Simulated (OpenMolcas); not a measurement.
**the pair FeCl5···NH32−: a chain of runs**

Aim: a series of 11 runs (ROHF/ANO-R0, CASSCF(5,5)/ANO-R1, CASPT2[IPEA 0](5,5)/ANO-R1, SC-NEVPT2(5,5)/ANO-R1, MC-PDFT[trevPBE](5,5)/ANO-R1, CASPT2[IPEA 0.1](5,5)/ANO-R1) of Cl5FeH3N. 

The results are computed with OpenMolcas 26.06.

1 further run of the same task is left out (set aside as unsound or not needed).

## 1. The molecule

[FeNH3Cl5]2− has 10 atoms, charge -2, and is taken as a sextet. Geometry: a GFN2-xTB relaxation, a rough one for these elements and not checked as a minimum.

Bond lengths: Fe1–Cl6 2.251 Å, Fe1–Cl7 2.517 Å, Fe1–Cl8 2.384 Å, Fe1–Cl9 2.396 Å, Fe1–Cl10 2.475 Å, N2–H3 1.009 Å, N2–H4 1.013 Å, N2–H5 1.011 Å. Some angles: Cl6–Fe1–Cl7 100.6°, Cl6–Fe1–Cl8 101.5°, Cl6–Fe1–Cl9 102.0°, Cl6–Fe1–Cl10 101.7°, Cl7–Fe1–Cl8 157.8°, Cl7–Fe1–Cl9 87.2°, Cl7–Fe1–Cl10 85.8°, Cl8–Fe1–Cl9 89.8°, Cl8–Fe1–Cl10 88.1°, Cl9–Fe1–Cl10 156.2°.

## 2. A single-point energy at ROHF/ANO-R0 (sfX2C) (run 1)

Contents of coord.xyz:

```xyz
10

Fe    -0.081710     0.048050    -1.117180
N     -0.016020     0.019720     1.532890
H     -0.504120     0.650740     2.150890
H      0.986370     0.153910     1.584140
H     -0.245780    -0.946200     1.725150
Cl     0.053560    -0.047000    -3.361830
Cl     2.359580     0.028460    -0.503880
Cl    -2.442180     0.035000    -0.782720
Cl    -0.044890     2.409370    -0.715250
Cl    -0.064810    -2.352030    -0.512210
```

Contents of step1.input:

```
&GATEWAY
  Coord=coord.xyz
  Basis=ANO-R0
  Group=NoSym

&SEWARD

&SCF
  UHF
  Charge=-2
  Spin=6
  PrOrbitals=0

&RASSCF
  FileOrb=$Project.UnaOrb
  Spin=6
  Nactel=5 0 0
  Inactive=59
  Ras2=5
  OutOrbitals=Canonical
  OrbListing=Nothing
```

Started as:

```console
export MOLCAS_MEM=1860
pymolcas step1.input > step1.log
```

Standard output (excerpt; [...] marks lines left out):

```text
--- Start Module: gateway ---
[...]
--- Stop Module: gateway /rc=_RC_ALL_IS_WELL_ ---
[...]
      Basis functions           68
[...]
--- Start Module: scf ---
[...]
       Convergence after  36 Iterations
[...]
::    Total SCF energy                              -3631.6063437402
[...]
      Total spin, S                                     2.5008380185
[...]
--- Stop Module: scf /rc=_RC_ALL_IS_WELL_ ---
[...]
--- Start Module: rasscf ---
[...]
      Number of active orbitals                  5
[...]
      Spin quantum number                      2.5
[...]
      Active orbitals                            5
[...]
      Number of CSFs                             1
[...]
      Number of root(s) required                 1
[...]
      Convergence after 28 iterations
[...]
      printout of CI-coefficients larger than  0.05 for root  1
      energy=   -3631.605336
      conf/sym  11111     Coeff  Weight
             1  uuuuu   1.00000 1.00000
      Natural orbitals and occupation numbers for root  1
      sym 1:   1.000000   1.000000   1.000000   1.000000   1.000000
      ************************************************************************************************************************
      *                                                    Final results                                                     *
[...]
::    RASSCF root number  1 Total energy:  -3631.60533593
[...]
      Total electronic charge=  123.000000
      Total            charge=   -2.000000
[...]
      Dipole Moment (debye):
      Origin of the operator (angstrom)=   -0.0380    0.0218   -0.9725
                   X= -1.6613E+00               Y=  9.4052E-01               Z=  3.7967E+00           Total=  4.2497E+00
      Center of Charge (angstrom)
[...]
--- Stop Module: rasscf /rc=_RC_ALL_IS_WELL_ ---
[...]
```

Run time: 18 s. Hardware: 1 thread of Arm Neoverse V2, shared host; peak memory 0.46 GiB.

## 3. A single-point energy at CASSCF(5,5)/ANO-R1 (sfX2C, RICD fitting) (run 2)

coord.xyz is that of step 2.

Contents of step2.inp:

```
&GATEWAY
  COORD=coord.xyz
  BASIS=ANO-R0
  GROUP=NoSym

&SEWARD

&RASSCF
  FILEORB=$CurrDir/step1.RasOrb
  ALTER=1
  1 44 64
  SPIN=6
  NACTEL=5 0 0
  INACTIVE=59
  RAS2=5
  ORBLISTING=Nothing
>>> COPY $Project.RunFile RUNFIL1
>>> COPY $Project.RasOrb INPORB

&GATEWAY
  COORD=coord.xyz
  BASIS=ANO-R1
  GROUP=NoSym
  RICD

&SEWARD
>>> COPY $Project.RunFile RUNFIL2

&EXPBAS

&RASSCF
  FILEORB=$Project.ExpOrb
  SPIN=6
  NACTEL=5 0 0
  INACTIVE=59
  RAS2=5
  ORBLISTING=Nothing
```

Started as:

```console
export MOLCAS_MEM=1860
pymolcas step2.inp > step2.log
```

Standard output (excerpt; [...] marks lines left out):

```text
--- Start Module: gateway ---
[...]
--- Stop Module: gateway /rc=_RC_ALL_IS_WELL_ ---
[...]
      Basis functions           68
[...]
      Number of active orbitals                  5
[...]
      Spin quantum number                      2.5
[...]
      Active orbitals                            5
[...]
      Number of CSFs                             1
[...]
      Number of root(s) required                 1
[...]
      Convergence after 60 iterations
[...]
      printout of CI-coefficients larger than  0.05 for root  1
      energy=   -3631.605336
      conf/sym  11111     Coeff  Weight
             1  uuuuu   1.00000 1.00000
      Natural orbitals and occupation numbers for root  1
      sym 1:   1.000000   1.000000   1.000000   1.000000   1.000000
      ************************************************************************************************************************
      *                                                    Final results                                                     *
[...]
::    RASSCF root number  1 Total energy:  -3631.60533593
[...]
      Basis functions          153
[...]
--- Start Module: expbas ---
[...]
--- Stop Module: expbas /rc=_RC_ALL_IS_WELL_ ---
--- Start Module: rasscf ---
[...]
      Convergence after 16 iterations
[...]
      Natural orbitals and occupation numbers for root  1
      sym 1:   1.000000   1.000000   1.000000   1.000000   1.000000
      ************************************************************************************************************************
      *                                                    Final results                                                     *
[...]
::    RASSCF root number  1 Total energy:  -3632.52477573
[...]
      Total electronic charge=  123.000000
      Total            charge=   -2.000000
[...]
      Dipole Moment (debye):
      Origin of the operator (angstrom)=   -0.0380    0.0218   -0.9725
                   X= -4.3695E-01               Y=  2.4393E-01               Z=  2.8821E+00           Total=  2.9253E+00
      Center of Charge (angstrom)
[...]
--- Stop Module: rasscf /rc=_RC_ALL_IS_WELL_ ---
[...]
```

Wall time 55 s (1 thread of Arm Neoverse V2, shared host); peak memory 0.46 GiB.

Runs 3 to 9 aren't shown in full; the table further down has their settings and results.

## 4. A single-point energy at SC-NEVPT2(5,5)/ANO-R1 (sfX2C, RICD fitting, pt2 variant SC-NEVPT2) (run 10)

coord.xyz is that of step 3.

Contents of step10.input:

```
* Cl5FeH3N NEVPT2
&GATEWAY
Coord = coord.xyz
Basis = ANO-R1
Group = NoSym
RICD
&SEWARD
&RASSCF
FileOrb = $CurrDir/step2.RasOrb
Spin = 6
Nactel = 5 0 0
Inactive = 59
Ras2 = 5
OrbListing = Nothing
&CASPT2
SC-NEVPT2
```

Started as:

```console
export MOLCAS_MEM=1860
pymolcas step10.input > step10.log
```

Standard output:

```text
--- Start Module: gateway ---

                                              &GATEWAY

                       available to each process: 1.9 GB of memory, 1 thread

++    Symmetry information:
      ---------------------

                    Character Table for C1

                             E
                    a        1  x, y, xy, Rz, z, xz, Ry, yz, Rx, I
--

++    Basis set information:
      ----------------------

      Basis set label: FE.ANO-R...5S4P2D1F.

      Electronic valence basis set:
      ------------------
      Associated Effective Charge  26.000000 au
      Associated Actual Charge     26.000000 au
      Nuclear Model: Finite nucleus - Gaussian distribution
        Gaussian exponent, Xi/bohr**(-2):  2.95784E+08

      Shell  nPrim  nBasis  Cartesian Spherical Contaminant
         s      20       5        X
         p      12       4        X
         d       9       2                 X
         f       5       1                 X

      Basis set label: N.ANO-R...3S2P1D.

      Electronic valence basis set:
      ------------------
      Associated Effective Charge   7.000000 au
      Associated Actual Charge      7.000000 au
      Nuclear Model: Finite nucleus - Gaussian distribution
        Gaussian exponent, Xi/bohr**(-2):  6.28656E+08

      Shell  nPrim  nBasis  Cartesian Spherical Contaminant
         s      13       3        X
         p       8       2        X
         d       4       1                 X

      Basis set label: H.ANO-R...2S1P.

      Electronic valence basis set:
      ------------------
      Associated Effective Charge   1.000000 au
      Associated Actual Charge      1.000000 au
      Nuclear Model: Finite nucleus - Gaussian distribution
        Gaussian exponent, Xi/bohr**(-2):  2.12482E+09

      Shell  nPrim  nBasis  Cartesian Spherical Contaminant
         s       7       2        X
         p       4       1        X

      Basis set label: CL.ANO-R...4S3P1D.

      Electronic valence basis set:
      ------------------
      Associated Effective Charge  17.000000 au
      Associated Actual Charge     17.000000 au
      Nuclear Model: Finite nucleus - Gaussian distribution
        Gaussian exponent, Xi/bohr**(-2):  3.84638E+08

      Shell  nPrim  nBasis  Cartesian Spherical Contaminant
         s      17       4        X
         p      11       3        X
         d       7       1                 X
--

++    Molecular structure info:
      -------------------------

                    ************************************************
                    **** Cartesian Coordinates / bohr, angstrom ****
                    ************************************************

     Center  Label                x              y              z                     x              y              z
        1      FE1             -0.154410       0.090801      -2.111164             -0.081710       0.048050      -1.117180
        2      N2              -0.030273       0.037265       2.896742             -0.016020       0.019720       1.532890
        3      H3              -0.952649       1.229720       4.064593             -0.504120       0.650740       2.150890
[... 6 lines of this table left out ...]
       10      CL10            -0.122473      -4.444693      -0.967937             -0.064810      -2.352030      -0.512210

                    ***************************************
                    *    InterNuclear Distances / bohr    *
                    ***************************************

               1 FE1           2 N2            3 H3            4 H4            5 H5            6 CL6
    1 FE1      0.000000
    2 N2       5.009731        0.000000
    3 H3       6.330427        1.906987        0.000000
    4 H4       5.492940        1.913593        3.156242        0.000000
[... 5 lines of this table left out ...]
   10 CL10     4.677467        5.918800        7.629843        6.485753        5.005059        6.929785

               7 CL7           8 CL8           9 CL9          10 CL10
    7 CL7      0.000000
    8 CL8      9.089306        0.000000
    9 CL9      6.406948        6.377422        0.000000
   10 CL10     6.420751        6.386876        9.005998        0.000000

                    *******************************************
                    *    InterNuclear Distances / angstrom    *
                    *******************************************

               1 FE1           2 N2            3 H3            4 H4            5 H5            6 CL6
    1 FE1      0.000000
    2 N2       2.651035        0.000000
    3 H3       3.349917        1.009134        0.000000
    4 H4       2.906739        1.012630        1.670211        0.000000
[... 5 lines of this table left out ...]
   10 CL10     2.475209        3.132094        4.037539        3.432113        2.648563        3.667085

               7 CL7           8 CL8           9 CL9          10 CL10
    7 CL7      0.000000
    8 CL8      4.809854        0.000000
    9 CL9      3.390411        3.374787        0.000000
   10 CL10     3.397715        3.379789        4.765769        0.000000

                    **************************************
                    *    Valence Bond Angles / degree    *
                    **************************************
                          Atom centers                 Phi
                      3 H3       2 N2       4 H4       111.40
                      3 H3       2 N2       5 H5       111.77
                      4 H4       2 N2       5 H5       109.99
--

            Nuclear Potential Energy           1089.18139992 au

--- Stop Module: gateway /rc=_RC_ALL_IS_WELL_ ---
--- Module gateway spent 1 second ---

[... 53 lines left out ...]
      Nuclear repulsion energy = 1089.18139992
[... 67 lines left out ...]
                                         RASSCF iterations: Energy and convergence statistics
[... 9 lines left out ...]
      Convergence after  4 iterations
[... 7 lines left out ...]
      Note: transformation to natural orbitals
[... 2 lines left out ...]
      printout of CI-coefficients larger than  0.05 for root  1
      energy=   -3632.524776
      conf/sym  11111     Coeff  Weight
[... 2 lines left out ...]
      Natural orbitals and occupation numbers for root  1
[... 3 lines left out ...]
      *                                                    Final results                                                     *
[... 2 lines left out ...]
++    Final optimization conditions:
[... 3 lines left out ...]
      RASSCF energy for state  1                  -3632.52477573
[... 9 lines left out ...]
      Final state energy(ies):
[... 2 lines left out ...]
::    RASSCF root number  1 Total energy:  -3632.52477573
      Von Neumann Entropy (Root   1) =  2.50000
[... 28 lines left out ...]
      Dipole Moment (debye):
[... 42 lines left out ...]

      Total        1.9170  -0.9836   0.3119   0.3108   0.3128  -0.7476  -0.7777  -0.7824  -0.7824  -0.7787
--

      Natural Bond Order analysis for root number:  1

++    Natural Bond Order analysis
      ---------------------------
      Based on LoProp computed density
      -------------------------------------------------------------------------------------
      Atom A       Atom B       Bond Order
      -------------------------------------------------------------------------------------
      NBO located      0.993 non-bonded electrons on atom FE1
      NBO located      1.001 non-bonded electrons on atom FE1
      NBO located      1.001 non-bonded electrons on atom FE1
      NBO located      1.000 non-bonded electrons on atom FE1
      NBO located      1.000 non-bonded electrons on atom FE1
      NBO located      1.000 non-bonded electrons on atom FE1
      NBO located      1.000 non-bonded electrons on atom FE1
      NBO located      1.000 non-bonded electrons on atom FE1
      NBO located      1.000 non-bonded electrons on atom FE1
      NBO located      0.995 non-bonded electrons on atom N2
      NBO located      0.920 non-bonded electrons on atom N2
      NBO located      1.009 non-bonded electrons on atom CL6
      NBO located      1.009 non-bonded electrons on atom CL6
      NBO located      1.000 non-bonded electrons on atom CL6
      NBO located      1.000 non-bonded electrons on atom CL6
      NBO located      1.000 non-bonded electrons on atom CL6
      NBO located      1.000 non-bonded electrons on atom CL6
      NBO located      1.000 non-bonded electrons on atom CL6
      NBO located      1.011 non-bonded electrons on atom CL7
      NBO located      1.008 non-bonded electrons on atom CL7
      NBO located      1.000 non-bonded electrons on atom CL7
      NBO located      1.000 non-bonded electrons on atom CL7
      NBO located      1.000 non-bonded electrons on atom CL7
      NBO located      1.000 non-bonded electrons on atom CL7
      NBO located      1.000 non-bonded electrons on atom CL7
      NBO located      1.016 non-bonded electrons on atom CL8
      NBO located      1.005 non-bonded electrons on atom CL8
      NBO located      1.000 non-bonded electrons on atom CL8
      NBO located      1.000 non-bonded electrons on atom CL8
      NBO located      1.000 non-bonded electrons on atom CL8
      NBO located      1.000 non-bonded electrons on atom CL8
      NBO located      1.000 non-bonded electrons on atom CL8
      NBO located      1.017 non-bonded electrons on atom CL9
      NBO located      1.005 non-bonded electrons on atom CL9
      NBO located      1.000 non-bonded electrons on atom CL9
      NBO located      1.000 non-bonded electrons on atom CL9
      NBO located      1.000 non-bonded electrons on atom CL9
      NBO located      1.000 non-bonded electrons on atom CL9
      NBO located      1.000 non-bonded electrons on atom CL9
      NBO located      1.016 non-bonded electrons on atom CL10
      NBO located      1.007 non-bonded electrons on atom CL10
      NBO located      1.000 non-bonded electrons on atom CL10
      NBO located      1.000 non-bonded electrons on atom CL10
      NBO located      1.000 non-bonded electrons on atom CL10
      NBO located      1.000 non-bonded electrons on atom CL10
      NBO located      1.000 non-bonded electrons on atom CL10
      The remaining   17.332 electrons are to be considered as diffuse
--

--

      Average orbitals are written to the RASORB file
      Natural orbitals for root   1 are written to the RASORB.1 file
      Spin density orbitals for root   1 are written to the SPDORB.1 file

--- Stop Module: rasscf /rc=_RC_ALL_IS_WELL_ ---
--- Module rasscf spent 10 seconds ---

--- Start Module: caspt2 ---

                                              &CASPT2

                       available to each process: 1.9 GB of memory, 1 thread

++    Wave function specifications:
      -----------------------------

      Number of closed shell electrons          54
      Number of electrons in active shells       5
      Max number of holes in RAS1 space          0
      Max number of electrons in RAS3 space      0
      Number of inactive orbitals               27
      Number of active orbitals                  5
      Number of secondary orbitals              89
      Spin quantum number                      2.5
      State symmetry                             1
      Number of CSFs                             1
      Number of CASSCF root(s) available         1
      NEVPT2 state passed to geometry opt.       1
      A file JOBMIX will be created
      This is a high spin open shell RHF reference function
--

++    Orbital specifications:
      -----------------------

      Symmetry species                           1
                                                 a
      Frozen orbitals                           32
      Inactive orbitals                         27
      Active orbitals                            5
      Secondary orbitals                        89
      Deleted orbitals                           0
      Number of basis functions                153
--

++    NEVPT2 specifications:
      ----------------------

      Type of calculation                        SS-NEVPT2
      Internal contraction for energies          partially and strongly contracted
                                                 (PC-NEVPT2 and SC-NEVPT2)
      Denominator threshold for SC-NEVPT2        1.00E-09
      Fock operator                              state-specific
      0th-order Hamiltonian                      DYALL
      IPEA shift                                 0.00
      Real shift                                 0.00
      Imaginary shift                            0.00
      The input orbitals will be transformed to quasi-canonical
--

--------------------------------------------------------------------------------
 Estimated memory requirements:
  POLY3 :                   250330
  RHS:                     3336344
  SIGMA :                  3277780
  PRPCTL:                        0
 Available workspace:    232477014

++ NEVPT2 computation for group   1

********************************************************************************
 Multi-State initialization phase begins for group   1
--------------------------------------------------------------------------------
********************************************************************************
 Compute H0 matrices for state    1
--------------------------------------------------------------------------------
--------------------------------------------------------------------------------
 H0 matrices have been computed.

********************************************************************************
  NEVPT2 EQUATION SOLUTION
--------------------------------------------------------------------------------
 ###############################################################################
 ###    Location: AixRd                                                      ###
 ###    File: LUCIEX                                                         ###
 ###    Premature abort while reading buffer from disk                       ###
 ###    End of file reached                                                  ###
 ###############################################################################

--- Stop Module: caspt2 /rc=-6 ---
--- Module caspt2 spent 3 seconds ---

.########################.
.# Non-zero return code #.
.########################.

    Timing: Wall=27.73 User=26.63 System=1.02
```

Run time: 28 s. Hardware: 1 thread of Arm Neoverse V2, shared host; peak memory 0.26 GiB.

The job broke off with an error.

(Part 1 of 2 ends here.)
